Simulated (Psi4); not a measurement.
# SiCl3F (SMILES F[Si](Cl)(Cl)Cl) at HSE06/cc-pVDZ

Aim: the vertical singlet–triplet gap of SiCl3F at HSE06/cc-pVDZ, from 2 runs. 

The results are computed with Psi4 1.11.

## 1. The structure to begin with

SiCl3F: 5 atoms, total charge 0, spin state singlet. SMILES: `F[Si](Cl)(Cl)Cl`. The shape is that of a PBE0-D4/def2-TZVP optimisation.

Bond lengths: F1–Si2 1.575 Å, Si2–Cl3 2.014 Å, Si2–Cl4 2.014 Å, Si2–Cl5 2.014 Å. Angles: F1–Si2–Cl3 108.4°, F1–Si2–Cl4 108.4°, F1–Si2–Cl5 108.4°, Cl3–Si2–Cl4 110.6°, Cl3–Si2–Cl5 110.6°, Cl4–Si2–Cl5 110.6°.

## 2. The energy at HSE06/cc-pVDZ

Contents of input.json:

```json
{
 "schema_name": "qcschema_input",
 "schema_version": 1,
 "molecule": {
  "schema_name": "qcschema_molecule",
  "schema_version": 2,
  "symbols": ["F", "Si", "Cl", "Cl", "Cl"],
  "geometry": [1.63468869, -1.73244422, 1.98453368, 0.06544122, -0.06933405, 0.07944409, -3.03580722, 1.21031289, 1.87806651, -0.91203852, -2.24471118, -2.88744483, 2.24769694, 2.83617656, -1.05458056],
  "molecular_charge": 0,
  "molecular_multiplicity": 1,
  "fix_symmetry": "c1",
  "fix_com": true,
  "fix_orientation": true
 },
 "driver": "energy",
 "model": {
  "method": "hse06",
  "basis": "cc-pVDZ"
 },
 "keywords": {
  "puream": true,
  "e_convergence": 1e-09,
  "d_convergence": 1e-08,
  "scf_type": "pk",
  "dft_radial_points": 99,
  "dft_spherical_points": 590
 }
}
```

The run is started by

```sh
psi4 --qcschema input.json -n 1 --memory 1600MB
```

stdout, shortened:

```text
[...]
  Running in c1 symmetry.
[...]
  Nuclear repulsion =  451.587219256816525
[...]
  Multiplicity = 1
[...]
  Nalpha       = 37
  Nbeta        = 37
[...]
    Number of basis functions: 86
[...]
   @RKS iter   1: -1769.50255916144351    1.31323e-01   4.70436e-03 DIIS/ADIIS
[...]
   @RKS iter  10: -1769.56723659582190    2.34195e-11   3.28071e-09 DIIS
[...]
    Orbital Energies [Eh]
    ---------------------
    Doubly Occupied:
       1A   -101.733036     2A   -101.733034     3A   -101.733033
       4A    -66.418954     5A    -24.799308     6A     -9.545352
       7A     -9.545314     8A     -9.545313     9A     -7.275897
      10A     -7.275895    11A     -7.275893    12A     -7.269318
      13A     -7.269316    14A     -7.269315    15A     -7.269272
      16A     -7.269270    17A     -7.269269    18A     -5.469786
      19A     -3.804897    20A     -3.803894    21A     -3.803893
      22A     -1.248328    23A     -0.898076    24A     -0.860920
      25A     -0.860918    26A     -0.583724    27A     -0.497588
      28A     -0.492091    29A     -0.492091    30A     -0.427010
      31A     -0.427009    32A     -0.380555    33A     -0.373051
      34A     -0.373050    35A     -0.348438    36A     -0.348436
[...]
  @RKS Final Energy: -1769.56723659582190
   => Energetics <=
    Nuclear Repulsion Energy =            451.5872192568165246
    One-Electron Energy =               -3346.5130184059880776
    Two-Electron Energy =                1213.9346596353786936
    DFT Exchange-Correlation Energy =     -88.5760970820292641
    Empirical Dispersion Energy =           0.0000000000000000
    VV10 Nonlocal Energy =                  0.0000000000000000
    Total Energy =                      -1769.5672365958218961
[...]
 Multipole Moments:
 ------------------------------------------------------------------------------------
     Multipole            Electronic (a.u.)      Nuclear  (a.u.)        Total (a.u.)
 ------------------------------------------------------------------------------------
 L = 1.  Multiply by 2.5417464519 to convert [e a0] to [Debye]
 Dipole X            :         13.1698491          -13.2741543           -0.1043052
 Dipole Y            :        -13.9569766           14.0675559            0.1105793
 Dipole Z            :         15.9876305          -16.1142806           -0.1266500
 Magnitude           :                                                    0.1978575
[...]
```

The result, in JSON:

```text
{
 "driver": "energy",
 "model": {
  "method": "hse06",
  "basis": "cc-pVDZ"
 },
 "success": true,
 "return_result": -1769.567236595822,
 "properties": {
  "calcinfo_nbasis": 86,
  "calcinfo_nmo": 86,
  "calcinfo_nalpha": 37,
  "calcinfo_nbeta": 37,
  "calcinfo_natom": 5,
  "nuclear_repulsion_energy": 451.5872192568165,
  "return_energy": -1769.567236595822,
  "scf_one_electron_energy": -3346.513018405988,
  "scf_two_electron_energy": 1213.9346596353787,
  "scf_xc_energy": -88.57609708202926,
  "scf_dipole_moment": [-0.10430522411203924, 0.11057927271042978, -0.12665004936017965],
  "scf_total_energy": -1769.567236595822,
  "scf_iterations": 10
 }
}
```

Wall time 48 s (1 thread of Intel Xeon 6975P-C (Granite Rapids), shared host); peak memory 1 GiB.

## 3. The triplet, same level

Contents of cl3fsi.py:

```python
import psi4

psi4.set_memory(1600000000)
psi4.set_num_threads(1)
psi4.set_output_file('psi4.out', False)

m = psi4.geometry("""
0 3
F      0.865040    -0.916770     1.050170
Si     0.034630    -0.036690     0.042040
Cl    -1.606480     0.640470     0.993830
Cl    -0.482630    -1.187850    -1.527970
Cl     1.189430     1.500840    -0.558060
units angstrom
symmetry c1
no_reorient
no_com
""")

options = {'basis': 'cc-pVDZ', 'reference': 'uks', 'puream': True, 'e_convergence': 1e-09, 'd_convergence': 1e-08, 'scf_type': 'pk', 'dft_radial_points': 99, 'dft_spherical_points': 590, 'maxiter': 100}
psi4.set_options(options)

energy_value, wavefunction = psi4.energy("HSE06", molecule=m, return_wfn=True)
psi4.oeprop(wavefunction, "LOWDIN_CHARGES", "MULLIKEN_CHARGES", "DIPOLE", title="HSE06")
print('E =', round(energy_value, 9))
for k, v in sorted(psi4.core.scalar_variables().items()):
    print(f'{k:45s} {v:18.10f}')
```

The run is started by

```sh
python cl3fsi.py
```

psi4.out, shortened:

```text
[...]
  Running in c1 symmetry.
[...]
  Nuclear repulsion =  451.587218960179257
[...]
  Multiplicity = 3
[...]
  Nalpha       = 38
  Nbeta        = 36
[...]
    Number of basis functions: 86
[...]
   @UKS iter   1: -1769.21431185398728    4.19570e-01   4.97787e-03 DIIS/ADIIS
[...]
   @UKS iter  19: -1769.29126546991097   -7.50333e-12   8.80070e-09 DIIS
[...]
   @S^2 Observed:                2.005286233E+00
[...]
  @UKS Final Energy: -1769.29126546991097
   => Energetics <=
    Nuclear Repulsion Energy =            451.5872189601792570
    One-Electron Energy =               -3346.9310488181963592
    Two-Electron Energy =                1214.6468212993863744
    DFT Exchange-Correlation Energy =     -88.5942569112801976
    Empirical Dispersion Energy =           0.0000000000000000
    VV10 Nonlocal Energy =                  0.0000000000000000
    Total Energy =                      -1769.2912654699109680
[...]
 Multipole Moments:
 ------------------------------------------------------------------------------------
     Multipole            Electronic (a.u.)      Nuclear  (a.u.)        Total (a.u.)
 ------------------------------------------------------------------------------------
 L = 1.  Multiply by 2.5417464519 to convert [e a0] to [Debye]
 Dipole X            :         13.1424457          -13.2741544           -0.1317087
 Dipole Y            :        -13.9280133           14.0675559            0.1395426
 Dipole Z            :         15.9544304          -16.1142805           -0.1598501
 Magnitude           :                                                    0.2497426
[...]
  Mulliken Charges: (a.u.)
   Center  Symbol    Alpha    Beta     Spin     Total
       1     F     4.63905  4.62749  0.01156 -0.26654
       2    SI     7.16504  6.52449  0.64055  0.31047
       3    CL     8.73198  8.28266  0.44932 -0.01463
       4    CL     8.73196  8.28269  0.44926 -0.01465
       5    CL     8.73197  8.28267  0.44931 -0.01464
   Total alpha = 38.00000, Total beta = 36.00000, Total charge =  0.00000
  Lowdin Charges: (a.u.)
   Center  Symbol    Alpha    Beta     Spin     Total
       1     F     4.56387  4.53589  0.02798 -0.09976
[...]
```

The script printed:

```text
E = -1769.29126547
CURRENT ENERGY                                  -1769.2912654699
CURRENT REFERENCE ENERGY                        -1769.2912654699
DD SOLVATION ENERGY                                 0.0000000000
DFT FUNCTIONAL TOTAL ENERGY                     -1769.2912654699
DFT TOTAL ENERGY                                -1769.2912654699
DFT VV10 ENERGY                                     0.0000000000
DFT XC ENERGY                                     -88.5942569113
GRID ELECTRONS ALPHA                               38.0000000936
GRID ELECTRONS BETA                                36.0000000706
GRID ELECTRONS TOTAL                               74.0000001642
NUCLEAR REPULSION ENERGY                          451.5872189602
ONE-ELECTRON ENERGY                             -3346.9310488182
PCM POLARIZATION ENERGY                             0.0000000000
PE ENERGY                                           0.0000000000
SCF ITERATION ENERGY                            -1769.2912654699
SCF ITERATIONS                                     19.0000000000
SCF TOTAL ENERGY                                -1769.2912654699
TWO-ELECTRON ENERGY                              1214.6468212994
XC GRID RADIAL POINTS                              99.0000000000
XC GRID SPHERICAL POINTS                          590.0000000000
XC GRID TOTAL POINTS                           271400.0000000000
```

It took 61 s on 1 thread of Intel Xeon 6975P-C (Granite Rapids), shared host; peak memory 1 GiB.

## 4. What came out

Level: HSE06/cc-pVDZ.

| quantity | value |
| --- | --- |
| singlet: total energy | -1769.56724 Eh |
| singlet: dipole moment | 0.50 D |
| singlet: HOMO energy | -9.18 eV |
| singlet: LUMO energy | -0.62 eV |
| singlet: HOMO–LUMO gap | 8.56 eV |
| triplet: total energy | -1769.29127 Eh |
| triplet: dipole moment | 0.63 D |
| triplet: HOMO energy (highest over α and β) | -1.70 eV |
| triplet: ⟨S²⟩ | 2.005 |
| vertical energy of the triplet above the singlet | 7.510 eV |

What this shows: At this shape the triplet lies 7.51 eV (173 kcal/mol) above the singlet. Mulliken charges (triplet) run from -0.27 on F1 to +0.31 on Si2; they depend strongly on the basis.
